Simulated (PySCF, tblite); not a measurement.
# C4H9BBrN: geometry, infrared bands and NMR shifts

Aim: predict the infrared bands and NMR shifts of C4H9BBrN (`C#C[B@H-](Br)[NH+](C)C`).

Computed with tblite 0.8.0 and PySCF 2.14.0, with density-fitted response routines of our own, on a single molecule in the gas phase. Atoms count from 0, in the outputs and in this text.

### 1 The starting structure

16 atoms, charge 0, multiplicity 1; geometry from: force field or distance geometry start.

Bonds of the start (Å): C0–C1 1.21, C1–B2 1.55, B2–Br3 2.03, B2–N4 1.57, N4–C5 1.46, N4–C6 1.48, C0–H7 1.06, B2–H8 1.19, N4–H9 1.05, C5–H10 1.11, C5–H11 1.11, C5–H12 1.12, C6–H13 1.11, C6–H14 1.11, C6–H15 1.12.

### 2 Geometry optimisation with GFN2-xTB

What the job is given:

```
{"job": {"kind": "relax", "xc": "GFN2-xTB", "basis": "xTB"}, "charge": 0, "multiplicity": 1}
C      2.646000     0.611300    -0.805100
C      1.642300    -0.068000    -0.790400
B      0.379900    -0.961200    -0.745100
Br    -0.263200    -1.275700    -2.646300
N     -0.767700    -0.333000     0.130700
C     -0.431500    -0.375200     1.553700
C     -1.104500     1.050600    -0.281000
H      3.512700     1.222300    -0.820400
H      0.677800    -2.026600    -0.303800
H     -1.626500    -0.920400    -0.008200
H     -0.236000    -1.422100     1.882300
H      0.468100     0.241000     1.779300
H     -1.279300     0.008600     2.177200
H     -0.255900     1.745000    -0.090600
H     -1.379700     1.102700    -1.352100
H     -1.990100     1.409600     0.308400
```

Started as:

```
OMP_NUM_THREADS=1 python probes_run.py task.json out
```

The driver reads the jobs from task.json and runs them one after another.

Output:

```text
step      E/eV     max force
  0    -581.32591    1.490
  1    -581.41369    2.705
  2    -581.43249    2.429
  3    -581.49293    0.338
  4    -581.50374    0.275
  5    -581.51653    0.372
  6    -581.52040    0.193
  7    -581.52462    0.167
  8    -581.52865    0.233
  9    -581.53233    0.234
 10    -581.53433    0.109
 11    -581.53550    0.076
 12    -581.53636    0.096
 13    -581.53703    0.081
 14    -581.53745    0.050
 15    -581.53777    0.045
 16    -581.53811    0.063
 17    -581.53843    0.062
 18    -581.53871    0.039
 19    -581.53897    0.038
 20    -581.53928    0.060
 21    -581.53963    0.068
 22    -581.53995    0.051
 23    -581.54021    0.046
 24    -581.54042    0.050
 25    -581.54058    0.052
 26    -581.54068    0.030
 27    -581.54075    0.020
 28    -581.54080    0.024
 29    -581.54087    0.034
 30    -581.54096    0.034
 31    -581.54105    0.026
 32    -581.54114    0.030
 33    -581.54126    0.044
 34    -581.54142    0.058
 35    -581.54162    0.053
 36    -581.54179    0.037
 37    -581.54189    0.023
 38    -581.54195    0.022
 39    -581.54201    0.026
 40    -581.54207    0.031
 41    -581.54213    0.021
 42    -581.54216    0.013
 43    -581.54218    0.010
 44    -581.54220    0.018
 45    -581.54223    0.023
 46    -581.54227    0.020
 47    -581.54231    0.017
 48    -581.54234    0.010
 49    -581.54235    0.012
 50    -581.54236    0.010
 51    -581.54237    0.008
```

Hardware: 1 thread of Arm Neoverse V2, shared host.

The steps of the relaxation: (not every step is listed)

```tsv
step	energy from step 0 (eV)	largest force (eV/Å)
0	0.0000	1.4898
1	-0.0878	2.7053
2	-0.1066	2.4294
3	-0.1670	0.3382
4	-0.1778	0.2753
5	-0.1906	0.3720
6	-0.1945	0.1925
7	-0.1987	0.1665
8	-0.2027	0.2326
11	-0.2096	0.0758
14	-0.2115	0.0501
17	-0.2125	0.0617
20	-0.2134	0.0600
23	-0.2143	0.0463
26	-0.2148	0.0303
29	-0.2150	0.0341
32	-0.2152	0.0296
35	-0.2157	0.0528
38	-0.2160	0.0220
41	-0.2162	0.0206
44	-0.2163	0.0183
46	-0.2164	0.0195
47	-0.2164	0.0166
48	-0.2164	0.0100
49	-0.2164	0.0119
50	-0.2165	0.0103
51	-0.2165	0.0075
```

Close pairs (by a distance rule), those that changed most:

```tsv
bond	before (Å)	after (Å)	change (Å)
B2–N4	1.574	1.650	+0.075
C6–H15	1.123	1.091	-0.032
C5–H12	1.120	1.091	-0.029
N4–H9	1.050	1.021	-0.029
C5–H10	1.115	1.088	-0.027
C5–H11	1.113	1.089	-0.024
C6–H13	1.113	1.089	-0.024
C6–H14	1.107	1.089	-0.018
```

The end geometry stands in the next job.

### 3 Infrared spectrum with GFN2-xTB

What the job is given:

```
{"job": {"kind": "ir", "xc": "GFN2-xTB", "basis": "xTB"}, "charge": 0, "multiplicity": 1}
C      2.601466     0.671629    -0.780908
C      1.650251    -0.061101    -0.740833
B      0.441475    -1.015479    -0.754903
Br    -0.366475    -1.201811    -2.596615
N     -0.764155    -0.329858     0.138598
C     -0.452022    -0.376227     1.566671
C     -1.080298     1.037198    -0.284466
H      3.438891     1.307066    -0.810270
H      0.643588    -2.095197    -0.297863
H     -1.584429    -0.910502    -0.041529
H     -0.280830    -1.405183     1.875592
H      0.460913     0.191456     1.742792
H     -1.261907     0.049038     2.161984
H     -0.194178     1.658140    -0.157892
H     -1.358896     1.041229    -1.337127
H     -1.900994     1.448545     0.305360
```

Output:

```text
mode    cm-1     km/mol
  1      69.0      0.55
  2     101.5      1.77
  3     141.7      0.93
  4     175.3      4.26
  5     219.6      0.55
  6     236.8      0.19
  7     268.4      0.56
  8     299.2      0.90
  9     340.9      4.39
 10     423.3      0.80
 11     505.7      1.58
 12     560.0     20.15
 13     613.6     33.45
 14     686.8     15.89
 15     693.8     41.97
 16     887.7     10.49
 17     957.7    102.57
 18    1004.1     44.78
 19    1016.1     90.16
 20    1042.5     54.42
 21    1059.1     10.53
 22    1102.7    105.73
 23    1166.9     11.88
 24    1213.6      0.25
 25    1245.8     29.71
 26    1337.2     24.99
 27    1412.1      9.80
 28    1425.3     13.15
 29    1464.0      8.30
 30    1470.8      5.43
 31    1474.5      7.08
 32    1484.8     23.47
 33    2230.7      3.33
 34    2473.4    123.42
 35    2995.9     20.64
 36    3001.3     40.46
 37    3033.1      1.05
 38    3036.7      5.15
 39    3039.0      4.35
 40    3048.0      9.95
 41    3284.1      8.07
 42    3363.0      5.29
```

Which atoms move in the most intense modes:

```tsv
cm⁻¹	km/mol	atoms
694	42.0	H7 72 %, C0 12 %, B2 11 %
958	102.6	C6 25 %, N4 21 %, C5 18 %, H10 11 %
1004	44.8	H8 38 %, H13 14 %, H9 12 %
1016	90.2	H8 19 %, H11 18 %, H10 17 %, H9 14 %
1042	54.4	H8 52 %, H9 19 %
1103	105.7	B2 26 %, H8 23 %, H9 22 %
2473	123.4	H8 93 %
3001	40.5	H15 90 %
```

### 4 Shielding tensors: PBE0/pcSseg-1

Same as in step 3 but for these lines:

```diff
@@ -1,2 +1,2 @@
-{"job": {"kind": "ir", "xc": "GFN2-xTB", "basis": "xTB"}, "charge": 0, "multiplicity": 1}
+{"job": {"kind": "nmr", "xc": "PBE0", "basis": "pcSseg-1"}, "charge": 0, "multiplicity": 1}
 C      2.601466     0.671629    -0.780908
```

Level: GIAO PBE0/pcSseg-1 NMR shielding, non-relativistic, gas phase.

Output:

```text
coarse grid: 60600 points
cycle   1  E = -2810.6415093625  dE = -5.083e-01  |g| = 7.846e-01  |ddm| = 3.583e+00
cycle   2  E = -2810.6445849228  dE = -3.076e-03  |g| = 5.366e-01  |ddm| = 1.113e+00
cycle   3  E = -2810.6846593195  dE = -4.007e-02  |g| = 2.658e-01  |ddm| = 6.316e-01
cycle   4  E = -2810.6993005006  dE = -1.464e-02  |g| = 9.564e-02  |ddm| = 2.190e-01
cycle   5  E = -2810.7014200400  dE = -2.120e-03  |g| = 2.375e-02  |ddm| = 8.183e-02
cycle   6  E = -2810.7015403117  dE = -1.203e-04  |g| = 5.037e-03  |ddm| = 1.891e-02
cycle   7  E = -2810.7015462098  dE = -5.898e-06  |g| = 8.821e-04  |ddm| = 6.331e-03
final grid: 128456 points
cycle   8  E = -2810.7015673139  dE = -1.807e-08  |g| = 1.073e-03  |ddm| = 3.763e-03
cycle   9  E = -2810.7015671772  dE =  1.367e-07  |g| = 1.388e-03  |ddm| = 2.860e-03
cycle  10  E = -2810.7015675911  dE = -4.139e-07  |g| = 1.232e-04  |ddm| = 1.422e-03
cycle  11  E = -2810.7015675946  dE = -3.492e-09  |g| = 3.077e-05  |ddm| = 1.363e-04
cycle  12  E = -2810.7015675948  dE = -1.551e-10  |g| = 1.384e-05  |ddm| = 2.818e-05
converged SCF energy = -2810.7015675948

GIAO shielding tensors (ppm)
atom      isotropic    diamagn.    paramagn.     s11        s22        s33       span
  0 C       88.695     261.199    -172.504     12.257     23.098    230.731    218.474
  1 C       91.534     259.141    -167.607    -15.700     -5.297    295.601    311.300
  2 B      111.759     183.518     -71.759     99.816    109.102    126.361     26.545
  3 Br    2613.149    3124.535    -511.385   2245.502   2673.013   2920.933    675.431
  4 N      200.645     321.120    -120.475    172.441    206.674    222.820     50.379
  5 C      146.130     246.925    -100.795    117.698    133.546    187.147     69.449
  6 C      148.967     248.063     -99.096    127.690    134.631    184.581     56.891
  7 H       29.683      33.677      -3.994     24.679     24.920     39.449     14.771
  8 H       28.180      28.805      -0.625     24.629     28.221     31.692      7.064
  9 H       29.121      31.848      -2.727     22.255     27.712     37.396     15.141
 10 H       28.933      28.968      -0.035     24.140     26.669     35.990     11.850
 11 H       28.748      30.067      -1.319     24.175     28.212     33.855      9.680
 12 H       29.379      29.076       0.303     24.559     26.789     36.788     12.230
 13 H       28.532      30.784      -2.252     23.921     28.492     33.184      9.263
 14 H       27.653      29.505      -1.852     20.662     30.508     31.788     11.126
 15 H       29.760      29.711       0.048     25.223     27.196     36.859     11.636
```

Run time: 29 s. Hardware: 1 thread of Arm Neoverse V2, shared host; peak memory 0.81 GiB.

The references, computed at this level on geometries of the same kind, shield at (ppm): 1H TMS 31.72, 13C TMS 186.9, 15N NH3 267.7, 11B BF3·OEt2 100.1, 79Br HBr 2622. Their shielding less the atom's gives the shift. The references are single molecules in the gas phase, so shifts against H2O, NH3, PH3, H3PO4 or CFCl3 are not on the usual liquid scales and can be off by tens of ppm. Atoms listed in one row are averaged.

```tsv
atoms	environment	σ (ppm)	δ (ppm)	δ scaled to CDCl3
C0	terminal alkyne carbon	88.7	98.2	94.0
C1	alkyne carbon	91.5	95.4	91.2
C5	methyl carbon bonded to N	146.1	40.8	37.9
C6	methyl carbon bonded to N	149.0	38.0	35.1
H8	hydrogen on a boron bonded to C, Br, N	28.18	3.54	–
H13, H14, H15	hydrogen on a methyl carbon bonded to N	28.65	3.07	3.00
H10, H11, H12	hydrogen on a methyl carbon bonded to N	29.02	2.70	2.65
H9	hydrogen on a donor nitrogen of a Lewis adduct	29.12	2.60	–
H7	hydrogen on a terminal alkyne carbon	29.68	2.03	2.02
B2	boron bonded to C, Br, N, H	111.8	-11.7	–
Br3	bromine bonded to B	2613	9	–
N4	donor nitrogen of a Lewis adduct	200.6	67.1	–
```

The scaled column applies a straight-line fit of computed shieldings to shifts measured in CDCl3, with any fitted terms for Cl, Br or S neighbours (root-mean-square error 0.16 ppm for H, 1.9 ppm for C).

The run also stored atomic charges by several schemes (e):

```tsv
atoms	Mulliken	IAO	Hirshfeld	ESP fit
C0	-0.33	-0.25	-0.12	-0.54
C1	-0.01	-0.13	-0.13	0.20
B2	0.34	-0.12	0.03	-0.27
Br3	-0.40	-0.21	-0.17	-0.22
N4	-0.52	-0.14	0.00	-0.09
C5	-0.11	-0.31	-0.04	-0.23
C6	-0.12	-0.32	-0.05	-0.30
```

Mayer bond orders: C0–C1 2.56, C1–B2 0.91, B2–Br3 0.85, B2–N4 0.61, N4–C5 0.93, N4–C6 0.92.

### 5 Results

```
                                                              quantity                             value
                             strongest single infrared mode (GFN2-xTB)             2473 cm⁻¹, 123 km/mol
                                          zero-point energy (GFN2-xTB)                     79.5 kcal/mol
                                13C shifts against TMS (PBE0/pcSseg-1)        98.2, 95.4, 40.8, 38.0 ppm
1H shifts against TMS (PBE0/pcSseg-1, means over atoms taken as alike)  3.54, 3.07, 2.70, 2.60, 2.03 ppm
                           11B shifts against BF3·OEt2 (PBE0/pcSseg-1)                         -11.7 ppm
                               79Br shifts against HBr (PBE0/pcSseg-1)                             9 ppm
                                15N shifts against NH3 (PBE0/pcSseg-1)                          67.1 ppm
```

**Reading.** Relaxing lowered the energy by 0.216 eV in 51 steps; the close pair that moved most is B2–N4, from 1.574 to 1.650 Å. All 42 modes are real, so the xTB geometry is a minimum. The strongest single mode, at 2473 cm⁻¹, moves mainly H8. GFN2-xTB is a fitted tight-binding method: band positions and strengths are rough. Its intensities can rank the bands wrongly. At PBE0/pcSseg-1: The widest tensor belongs to Br3: span 675 ppm, with a paramagnetic part of -511 ppm. Spin-orbit coupling is left out, which matters for shieldings and couplings at and beside the heavy atoms.
